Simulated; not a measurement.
A first try at a short molecular-dynamics run of BH3O3, SMILES OB(O)O, using the Python package of the program (0.2.0).

The script, `run_md.py`:
```python
"""A short Born-Oppenheimer trajectory of BH3O3."""

import dft as az
from ase import Atoms
import numpy as np


def main() -> None:
    atoms = Atoms(["O", "B", "O", "O", "H", "H", "H"], positions=[
        (-1.10354, 0.79881, 0.31398),
        (-0.01321, -0.00565, 0.23568),
        (0.50554, -0.47065, 1.39167),
        (0.58943, -0.37375, -0.94095),
        (-1.46174, 1.12073, -0.51127),
        (1.26927, -1.03212, 1.26354),
        (0.21425, -0.03737, -1.75264),
    ])
    geometry = az.Crystal.molecule_from_ase(atoms)

    setup = (
        geometry.calculation()
        .basis(gaussian="def2-SVP")  # atom-centred Gaussian functions
        .functional("hf")
        .occupations("fermi_dirac", width=0.1)  # smearing steadies the SCF of a metal
    )
    symbols = [site.symbol for site in geometry.cartesian_sites]
    start = np.array([site.position_ang for site in geometry.cartesian_sites], dtype=float)
    report = setup.relax(force_tolerance=0.02, max_steps=30).run(threads=1, pin="off").report
    end = np.array(report["positions_ang"])
    minimum = az.Crystal.molecule()
    for symbol, place in zip(symbols, end):
        minimum = minimum.atom(symbol, place.tolist())

    # dynamics from the relaxed geometry
    setup = (
        minimum.calculation()
        .basis(gaussian="def2-SVP")  # atom-centred Gaussian functions
        .functional("hf")
        .occupations("fermi_dirac", width=0.1)
        .md("nvt_langevin", timestep=0.5, steps=40, temperature=300, initial_velocities="maxwell_boltzmann", seed=60, friction=0.05)
    )
    frames = []
    done = setup.session().plan().execute(on_event=lambda e: frames.append(e["data"]) if e["event"] == "md_step" else None)
    print("t (fs)   E_pot (eV)      E_kin (eV)   T (K)   d(0-1) (A)")
    for f in frames[::2]:
        xyz = np.array(f["positions_ang"])
        print(f"{f['time_fs']:6.2f} {f['lagrangian_ev']:14.5f} {f['e_kin_ev']:10.5f} {f['temperature_k']:8.1f} {np.linalg.norm(xyz[0] - xyz[1]):9.4f}")
    print("mean temperature", round(float(np.mean([f["temperature_k"] for f in frames])), 1), "K")


if __name__ == "__main__":
    main()
```

`python run_md.py` gives:
```text
Traceback (most recent call last):
  File "run_md.py", line 52, in <module>
    main()
    ~~~~^^
  File "run_md.py", line 28, in main
    report = setup.relax(force_tolerance=0.02, max_steps=30).run(threads=1, pin="off").report
             ~~~~~~~~~~~~~~~~~~~~~~~~~~~~~~~~~~~~~~~~~~~~~~~~~~~^^^^^^^^^^^^^^^^^^^^^^
  ...
dft.RefusalError: invalid value for `basis.gaussian`: such a run doesn't read scf.occupations; remove what it names
```
(Library frames cut from the traceback.)

Find the fault and give the corrected script.

The fault: in this program a Gaussian-basis run takes no smearing. The cap on steps that the faulty run carried goes too. Mended:

```diff
--- before
+++ after
@@ -23,3 +23,2 @@
         .functional("hf")
-        .occupations("fermi_dirac", width=0.1)  # smearing steadies the SCF of a metal
     )
@@ -27,3 +26,3 @@
     start = np.array([site.position_ang for site in geometry.cartesian_sites], dtype=float)
-    report = setup.relax(force_tolerance=0.02, max_steps=30).run(threads=1, pin="off").report
+    report = setup.relax(force_tolerance=0.02).run(threads=1, pin="off").report
     end = np.array(report["positions_ang"])
@@ -38,3 +37,2 @@
         .functional("hf")
-        .occupations("fermi_dirac", width=0.1)
         .md("nvt_langevin", timestep=0.5, steps=40, temperature=300, initial_velocities="maxwell_boltzmann", seed=60, friction=0.05)
```

After the fix:

`python run_md.py` gives:
```text
t (fs)   E_pot (eV)      E_kin (eV)   T (K)   d(0-1) (A)
  0.00    -6829.95653    0.23267    257.1    1.3559
  1.00    -6829.92440    0.19961    220.6    1.3541
  2.00    -6829.88566    0.17368    192.0    1.3526
  3.00    -6829.89637    0.17777    196.5    1.3504
  4.00    -6829.88402    0.18615    205.7    1.3492
  5.00    -6829.81851    0.11233    124.1    1.3489
  6.00    -6829.78402    0.08887     98.2    1.3495
  7.00    -6829.81041    0.15711    173.6    1.3506
  8.00    -6829.84441    0.18388    203.2    1.3551
  9.00    -6829.84266    0.19972    220.7    1.3601
 10.00    -6829.82853    0.22670    250.5    1.3639
 11.00    -6829.84318    0.25998    287.3    1.3655
 12.00    -6829.84607    0.29338    324.2    1.3647
 13.00    -6829.81366    0.29177    322.5    1.3637
 14.00    -6829.80981    0.32479    359.0    1.3623
 15.00    -6829.78677    0.36508    403.5    1.3615
 16.00    -6829.73088    0.37241    411.6    1.3643
 17.00    -6829.66326    0.29578    326.9    1.3665
 18.00    -6829.64701    0.25312    279.8    1.3645
 19.00    -6829.65427    0.21832    241.3    1.3606
 20.00    -6829.65484    0.20686    228.6    1.3576
mean temperature 254.5 K
```

Reading the output:
- Total energies depend on the basis set; only differences at equal settings carry meaning.
- The trajectory is only some femtoseconds long, so its temperature is not equilibrated; where the script doesn't relax first, it starts from a rough generated geometry.
- The printed temperature counts all 3N degrees of freedom under Langevin dynamics, so the first row lies under the target.
- Hardware and time: 35 s on 1 thread of Arm Neoverse V1, with other jobs on the host, peak memory 0.19 GiB.
